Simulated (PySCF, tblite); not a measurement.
**C6H12SeSi: geometry, infrared bands and NMR shifts**

Aim: predict the infrared bands and NMR shifts of C6H12SeSi (`C[C@]1(C2CC2)C[SiH2][Se]1`).

Programs: tblite 0.8.0 and PySCF 2.14.0, with density-fitted response routines of our own. Each step states its level of theory. These are calculated values for one molecule in the gas phase, unless marked as measured. Atoms are numbered from 0 throughout.

## (1) The starting structure

20 atoms, charge 0, multiplicity 1; geometry from: force field or distance geometry start.

Bonds of the start (Å): C0–C1 1.55, C1–C2 1.54, C2–C3 1.53, C3–C4 1.51, C1–C5 1.55, C5–Si6 1.86, Si6–Se7 2.25, Se7–C1 2.00, C4–C2 1.53, C0–H8 1.11, C0–H9 1.11, C0–H10 1.12, C2–H11 1.11, C3–H12 1.12, C3–H13 1.11, C4–H14 1.12, C4–H15 1.11, C5–H16 1.11, C5–H17 1.12, Si6–H18 1.46, Si6–H19 1.48.

## (2) Relaxing the molecule with GFN2-xTB

Job settings and geometry (Å):

```
{"job": {"kind": "relax", "xc": "GFN2-xTB", "basis": "xTB"}, "charge": 0, "multiplicity": 1}
C      0.357800    -1.420000     1.355900
C      0.229000    -0.237200     0.368400
C     -0.855300    -0.567400    -0.669200
C     -2.303000    -0.201200    -0.329800
C     -1.553100     0.599100    -1.364600
C      1.583200     0.026500    -0.331800
Si     1.960100     1.702700     0.372400
Se    -0.003700     1.434500     1.432600
H      0.595700    -2.358500     0.813200
H      1.145100    -1.227000     2.108200
H     -0.613100    -1.558400     1.897600
H     -0.756200    -1.478400    -1.297400
H     -2.476100     0.328000     0.644900
H     -3.057400    -0.898700    -0.749700
H     -1.276800     1.632800    -1.047800
H     -1.875400     0.386400    -2.400800
H      1.496700     0.105800    -1.430800
H      2.383800    -0.702100    -0.053200
H      1.910500     2.764800    -0.633500
H      3.103000     1.679200     1.312300
```

On the command line:

```
$ OMP_NUM_THREADS=1 python probes_run.py task.json out
```

The driver reads the jobs from task.json and runs them one after another.

The program printed:

```text
step      E/eV     max force
  0    -648.89719    2.019
  1    -649.11569    1.064
  2    -649.24129    0.426
  3    -649.26461    0.350
  4    -649.29480    0.445
  5    -649.31172    0.305
  6    -649.32338    0.195
  7    -649.32756    0.133
  8    -649.33085    0.137
  9    -649.33334    0.121
 10    -649.33529    0.087
 11    -649.33659    0.079
 12    -649.33771    0.102
 13    -649.33878    0.106
 14    -649.33958    0.099
 15    -649.34000    0.055
 16    -649.34024    0.029
 17    -649.34042    0.036
 18    -649.34058    0.028
 19    -649.34069    0.025
 20    -649.34077    0.027
 21    -649.34085    0.028
 22    -649.34097    0.030
 23    -649.34111    0.032
 24    -649.34123    0.025
 25    -649.34131    0.018
 26    -649.34136    0.024
 27    -649.34140    0.024
 28    -649.34145    0.018
 29    -649.34149    0.020
 30    -649.34152    0.013
 31    -649.34155    0.014
 32    -649.34157    0.011
 33    -649.34159    0.011
 34    -649.34161    0.011
 35    -649.34164    0.015
 36    -649.34166    0.017
 37    -649.34170    0.017
 38    -649.34174    0.020
 39    -649.34178    0.019
 40    -649.34182    0.015
 41    -649.34186    0.018
 42    -649.34190    0.018
 43    -649.34195    0.018
 44    -649.34201    0.021
 45    -649.34207    0.025
 46    -649.34216    0.029
 47    -649.34224    0.023
 48    -649.34231    0.017
 49    -649.34236    0.017
 50    -649.34241    0.021
 51    -649.34250    0.033
 52    -649.34262    0.035
 53    -649.34274    0.036
 54    -649.34283    0.027
 55    -649.34291    0.021
 56    -649.34299    0.026
 57    -649.34310    0.029
 58    -649.34322    0.027
 59    -649.34333    0.022
 60    -649.34344    0.023
 61    -649.34356    0.027
 62    -649.34367    0.030
 63    -649.34378    0.028
 64    -649.34390    0.027
 65    -649.34407    0.036
 66    -649.34430    0.034
 67    -649.34455    0.035
 68    -649.34472    0.023
 69    -649.34481    0.022
 70    -649.34489    0.019
 71    -649.34498    0.037
 72    -649.34510    0.050
 73    -649.34524    0.038
 74    -649.34544    0.025
 75    -649.34552    0.023
 76    -649.34566    0.026
 77    -649.34574    0.021
 78    -649.34582    0.018
 79    -649.34589    0.021
 80    -649.34595    0.021
 81    -649.34601    0.020
 82    -649.34605    0.015
 83    -649.34610    0.020
 84    -649.34616    0.022
 85    -649.34621    0.016
 86    -649.34626    0.015
 87    -649.34631    0.018
 88    -649.34638    0.020
 89    -649.34649    0.025
 90    -649.34663    0.024
 91    -649.34676    0.025
 92    -649.34685    0.021
 93    -649.34692    0.020
 94    -649.34700    0.021
 95    -649.34711    0.017
 96    -649.34718    0.016
 97    -649.34723    0.018
 98    -649.34727    0.019
 99    -649.34732    0.018
100    -649.34741    0.020
101    -649.34753    0.023
102    -649.34764    0.020
103    -649.34771    0.015
104    -649.34776    0.015
105    -649.34782    0.019
106    -649.34790    0.022
107    -649.34798    0.017
108    -649.34802    0.013
109    -649.34805    0.013
110    -649.34808    0.015
111    -649.34812    0.016
112    -649.34816    0.013
113    -649.34820    0.013
114    -649.34823    0.011
115    -649.34825    0.014
116    -649.34828    0.013
117    -649.34830    0.008
```

Along the way: (not every step is listed)

| step | energy from step 0 (eV) | largest force (eV/Å) |
| --- | --- | --- |
| 0 | 0.0000 | 2.0195 |
| 1 | -0.2185 | 1.0636 |
| 2 | -0.3441 | 0.4263 |
| 3 | -0.3674 | 0.3498 |
| 4 | -0.3976 | 0.4446 |
| 5 | -0.4145 | 0.3045 |
| 6 | -0.4262 | 0.1948 |
| 7 | -0.4304 | 0.1329 |
| 8 | -0.4337 | 0.1373 |
| 18 | -0.4434 | 0.0280 |
| 28 | -0.4443 | 0.0183 |
| 38 | -0.4445 | 0.0202 |
| 48 | -0.4451 | 0.0173 |
| 58 | -0.4460 | 0.0271 |
| 68 | -0.4475 | 0.0232 |
| 78 | -0.4486 | 0.0177 |
| 88 | -0.4492 | 0.0196 |
| 98 | -0.4501 | 0.0194 |
| 108 | -0.4508 | 0.0130 |
| 112 | -0.4510 | 0.0131 |
| 113 | -0.4510 | 0.0132 |
| 114 | -0.4510 | 0.0112 |
| 115 | -0.4511 | 0.0143 |
| 116 | -0.4511 | 0.0132 |
| 117 | -0.4511 | 0.0083 |

Distances of close pairs at the start and the end, largest changes first:

| bond | before (Å) | after (Å) | change (Å) |
| --- | --- | --- | --- |
| C1–Se7 | 1.995 | 2.054 | +0.059 |
| C5–Si6 | 1.857 | 1.901 | +0.044 |
| C3–H12 | 1.123 | 1.082 | -0.041 |
| C2–C3 | 1.531 | 1.496 | -0.035 |
| C4–H14 | 1.116 | 1.081 | -0.035 |
| Si6–Se7 | 2.248 | 2.282 | +0.035 |
| C0–H10 | 1.120 | 1.089 | -0.032 |
| C3–H13 | 1.110 | 1.079 | -0.031 |

The end geometry stands in the next job.

## (3) Harmonic vibrations with GFN2-xTB

Job settings and geometry (Å):

```
{"job": {"kind": "ir", "xc": "GFN2-xTB", "basis": "xTB"}, "charge": 0, "multiplicity": 1}
C      0.391523    -1.326265     1.341590
C      0.221614    -0.226206     0.306258
C     -0.899348    -0.566359    -0.641552
C     -2.326060    -0.248347    -0.322942
C     -1.625027     0.479021    -1.428807
C      1.544949     0.085290    -0.422195
Si     2.061960     1.656538     0.513771
Se    -0.071356     1.537990     1.316502
H      0.636819    -2.267613     0.849198
H      1.191707    -1.079823     2.037486
H     -0.531225    -1.459658     1.903992
H     -0.709785    -1.508930    -1.148341
H     -2.518221     0.302723     0.587985
H     -3.090145    -0.970040    -0.568278
H     -1.362557     1.513082    -1.256423
H     -1.896474     0.260523    -2.450804
H      1.350240     0.296551    -1.474094
H      2.232956    -0.758009    -0.383570
H      2.318685     2.831646    -0.311636
H      3.074598     1.458562     1.548824
```

The program printed:

```text
mode    cm-1     km/mol
  1      44.9      1.13
  2      83.7      0.02
  3     152.0      0.39
  4     205.1      0.53
  5     244.0      0.26
  6     264.7      0.54
  7     288.8      2.23
  8     312.5      0.25
  9     374.0     28.22
 10     426.0      7.45
 11     448.7     19.41
 12     460.6      7.89
 13     483.9      5.05
 14     508.8      1.54
 15     596.1    332.19
 16     748.7     68.51
 17     756.6    210.21
 18     773.6     96.68
 19     792.1     17.73
 20     828.2     27.27
 21     856.0      5.01
 22     930.7      0.37
 23     996.1      5.97
 24    1001.3      6.51
 25    1025.3      8.66
 26    1035.5     10.42
 27    1070.8      0.04
 28    1076.8      0.93
 29    1093.2      0.19
 30    1118.5     35.21
 31    1150.1      0.65
 32    1163.6      1.56
 33    1191.5      9.80
 34    1235.0     28.76
 35    1251.9     10.48
 36    1377.7      4.80
 37    1403.7      9.31
 38    1429.3      1.98
 39    1465.5      2.58
 40    1484.8      0.96
 41    1487.0      2.65
 42    1489.4      5.53
 43    2263.5    293.91
 44    2286.4    267.66
 45    2980.2     27.23
 46    2992.2      3.75
 47    2993.8     10.16
 48    3000.5     79.25
 49    3017.5     28.54
 50    3023.3      8.29
 51    3061.1     13.88
 52    3073.7     16.47
 53    3084.9     19.20
 54    3099.3     86.88
```

Which atoms move in the most intense modes:

| cm⁻¹ | km/mol | atoms |
| --- | --- | --- |
| 596 | 332.2 | H19 48 %, H18 42 % |
| 749 | 68.5 | C5 29 %, H16 24 %, H19 20 % |
| 757 | 210.2 | H18 35 %, H19 23 %, C5 14 %, H17 13 % |
| 774 | 96.7 | C5 30 %, Si6 21 %, H17 12 % |
| 2264 | 293.9 | H19 96 % |
| 2286 | 267.7 | H18 96 % |
| 3000 | 79.2 | H11 67 %, H8 19 % |
| 3099 | 86.9 | H13 49 %, H15 26 %, H14 10 % |

## (4) NMR shieldings: PBE0/pcSseg-1

Settings changed since step 3:

```diff
@@ -1,2 +1,2 @@
-{"job": {"kind": "ir", "xc": "GFN2-xTB", "basis": "xTB"}, "charge": 0, "multiplicity": 1}
+{"job": {"kind": "nmr", "xc": "PBE0", "basis": "pcSseg-1"}, "charge": 0, "multiplicity": 1}
 C      0.391523    -1.326265     1.341590
```

Level: GIAO PBE0/pcSseg-1 NMR shielding, non-relativistic, gas phase.

The program printed:

```text
coarse grid: 74488 points
cycle   1  E = -2925.8460440238  dE = -8.528e-03  |g| = 7.621e-01  |ddm| = 4.217e+00
cycle   2  E = -2925.8448481756  dE =  1.196e-03  |g| = 5.538e-01  |ddm| = 9.307e-01
cycle   3  E = -2925.9008378009  dE = -5.599e-02  |g| = 1.392e-01  |ddm| = 6.168e-01
cycle   4  E = -2925.9055465310  dE = -4.709e-03  |g| = 4.226e-02  |ddm| = 1.866e-01
cycle   5  E = -2925.9059174376  dE = -3.709e-04  |g| = 1.741e-02  |ddm| = 6.145e-02
cycle   6  E = -2925.9059866639  dE = -6.923e-05  |g| = 1.944e-03  |ddm| = 1.807e-02
cycle   7  E = -2925.9059871764  dE = -5.125e-07  |g| = 8.596e-04  |ddm| = 2.951e-03
final grid: 156712 points
cycle   8  E = -2925.9060795288  dE =  4.134e-08  |g| = 1.195e-03  |ddm| = 4.131e-03
cycle   9  E = -2925.9060790595  dE =  4.694e-07  |g| = 1.829e-03  |ddm| = 3.840e-03
cycle  10  E = -2925.9060799041  dE = -8.446e-07  |g| = 1.992e-04  |ddm| = 2.308e-03
cycle  11  E = -2925.9060799136  dE = -9.453e-09  |g| = 2.776e-05  |ddm| = 2.333e-04
cycle  12  E = -2925.9060799137  dE = -1.655e-10  |g| = 6.023e-06  |ddm| = 3.609e-05
converged SCF energy = -2925.9060799137

GIAO shielding tensors (ppm)
atom      isotropic    diamagn.    paramagn.     s11        s22        s33       span
  0 C      146.661     246.649     -99.988    122.288    139.411    178.284     55.996
  1 C      115.654     245.611    -129.957     75.775    114.802    156.383     80.608
  2 C      158.690     246.660     -87.970    119.507    144.492    212.072     92.565
  3 C      181.586     254.296     -72.710    155.514    177.499    211.746     56.233
  4 C      181.603     252.241     -70.638    152.686    175.899    216.225     63.539
  5 C      156.253     251.210     -94.956    126.543    141.499    200.718     74.175
  6 Si     396.328     880.048    -483.719    333.790    401.888    453.306    119.516
  7 Se    1787.213    3003.264   -1216.051   1174.046   1550.253   2637.341   1463.295
  8 H       30.252      31.100      -0.848     25.843     27.545     37.367     11.524
  9 H       29.140      31.277      -2.137     24.760     28.294     34.367      9.607
 10 H       29.778      30.989      -1.211     26.124     27.850     35.358      9.234
 11 H       30.970      32.691      -1.722     24.306     28.815     39.789     15.483
 12 H       31.615      32.673      -1.058     24.350     32.695     37.800     13.450
 13 H       31.202      30.744       0.457     25.210     25.902     42.493     17.283
 14 H       30.448      31.941      -1.492     23.248     30.648     37.449     14.201
 15 H       31.215      30.525       0.690     24.994     26.250     42.400     17.406
 16 H       29.128      31.996      -2.869     25.275     27.972     34.136      8.861
 17 H       29.962      31.720      -1.759     25.970     26.775     37.140     11.170
 18 H       26.657      28.603      -1.947     22.279     24.493     33.198     10.919
 19 H       26.369      28.955      -2.586     22.347     24.187     32.574     10.228
```

Wall time 1.9 min (1 thread of Intel Xeon at 2.70GHz, shared host); peak memory 1.1 GiB.

Shifts follow as δ = σ(reference) − σ, with reference shieldings (ppm) from runs at the same level and on the same kind of geometry: 1H TMS 31.72, 13C TMS 186.9, 29Si TMS 349.2, 77Se Me2Se 1758. The references are single molecules in the gas phase. Atoms listed in one row are averaged.

| atoms | environment | σ (ppm) | δ (ppm) |
| --- | --- | --- | --- |
| C1 | fully substituted sp3 carbon bonded to Se | 115.7 | 71.3 |
| C0 | methyl carbon | 146.7 | 40.3 |
| C5 | sp3 CH2 bonded to Si | 156.3 | 30.7 |
| C2 | three-membered-ring carbon | 158.7 | 28.2 |
| C3 | three-membered-ring carbon | 181.6 | 5.3 |
| C4 | three-membered-ring carbon | 181.6 | 5.3 |
| H19 | hydrogen on a silicon bonded to C, Se, in a 4-membered ring | 26.37 | 5.35 |
| H18 | hydrogen on a silicon bonded to C, Se, in a 4-membered ring | 26.66 | 5.06 |
| H16 | hydrogen on an sp3 CH2 bonded to Si | 29.13 | 2.59 |
| H8, H9, H10 | hydrogen on a methyl carbon | 29.72 | 1.99 |
| H17 | hydrogen on an sp3 CH2 bonded to Si | 29.96 | 1.76 |
| H14 | hydrogen on a three-membered-ring carbon | 30.45 | 1.27 |
| H11 | hydrogen on a three-membered-ring carbon | 30.97 | 0.75 |
| H13 | hydrogen on a three-membered-ring carbon | 31.20 | 0.52 |
| H15 | hydrogen on a three-membered-ring carbon | 31.21 | 0.50 |
| H12 | hydrogen on a three-membered-ring carbon | 31.61 | 0.10 |
| Si6 | silicon bonded to C, Se, 2 H, in a 4-membered ring | 396.3 | -47.2 |
| Se7 | selenium bonded to C, Si, in a 4-membered ring | 1787 | -29 |

The run also stored atomic charges by several schemes (e):

| atoms | Mulliken | IAO | Hirshfeld | ESP fit |
| --- | --- | --- | --- | --- |
| C0 | -0.07 | -0.41 | -0.13 | -0.71 |
| C1 | -0.58 | 0.00 | 0.03 | 0.08 |
| C2 | -0.15 | -0.14 | -0.05 | 0.07 |
| C3 | -0.18 | -0.29 | -0.09 | -0.43 |
| C4 | -0.17 | -0.30 | -0.10 | -0.17 |
| C5 | -0.35 | -0.54 | -0.17 | -0.46 |
| Si6 | 0.66 | 0.65 | 0.31 | 0.57 |
| Se7 | -0.31 | -0.20 | -0.05 | -0.25 |

Mayer bond orders: C0–C1 0.99, C1–C2 0.96, C2–C3 0.97, C3–C4 0.98, C1–C5 0.93, C5–Si6 0.92, Si6–Se7 0.96, Se7–C1 1.02, C4–C2 0.96.

Ring of atoms C1, C5, Si6, Se7: NICS(0) -3.5, NICS(1) -0.8, NICS(1)zz 8.1 ppm (means of both faces).

Ring of atoms C2, C3, C4: NICS(0) -43.8, NICS(1) -9.7, NICS(1)zz -26.2 ppm (means of both faces).

In rings of three or four atoms NICS is ruled by the nearby σ bonds, so it says little on aromaticity.

## (5) Summary of results

| quantity | value |
| --- | --- |
| strongest single infrared mode (GFN2-xTB) | 596 cm⁻¹, 332 km/mol |
| zero-point energy (GFN2-xTB) | 100.1 kcal/mol |
| 13C shifts against TMS (PBE0/pcSseg-1) | 71.3, 40.3, 30.7, 28.2, 5.3, 5.3 ppm |
| 1H shifts against TMS (PBE0/pcSseg-1, means over atoms taken as alike) | 5.35, 5.06, 2.59, 1.99, 1.76, 1.27, 0.75, 0.52, 0.50, 0.10 ppm |
| 29Si shifts against TMS (PBE0/pcSseg-1) | -47.2 ppm |
| 77Se shifts against Me2Se (PBE0/pcSseg-1) | -29 ppm |

What this shows: The optimisation took 117 steps and gained 0.451 eV; among the close pairs (by a distance rule), C1–Se7 changed most, from 1.995 to 2.054 Å. All 54 modes are real, so the xTB geometry is a minimum. The strongest single mode, at 596 cm⁻¹, moves mainly H19 and H18. Unscaled tight-binding wavenumbers are off by several per cent, some by more. Its intensities can rank the bands wrongly. At PBE0/pcSseg-1: The largest span, 1463 ppm, is at Se7, where the paramagnetic term is -1216 ppm. Spin-orbit coupling is left out, which matters for shieldings and couplings at and beside the heavy atoms.
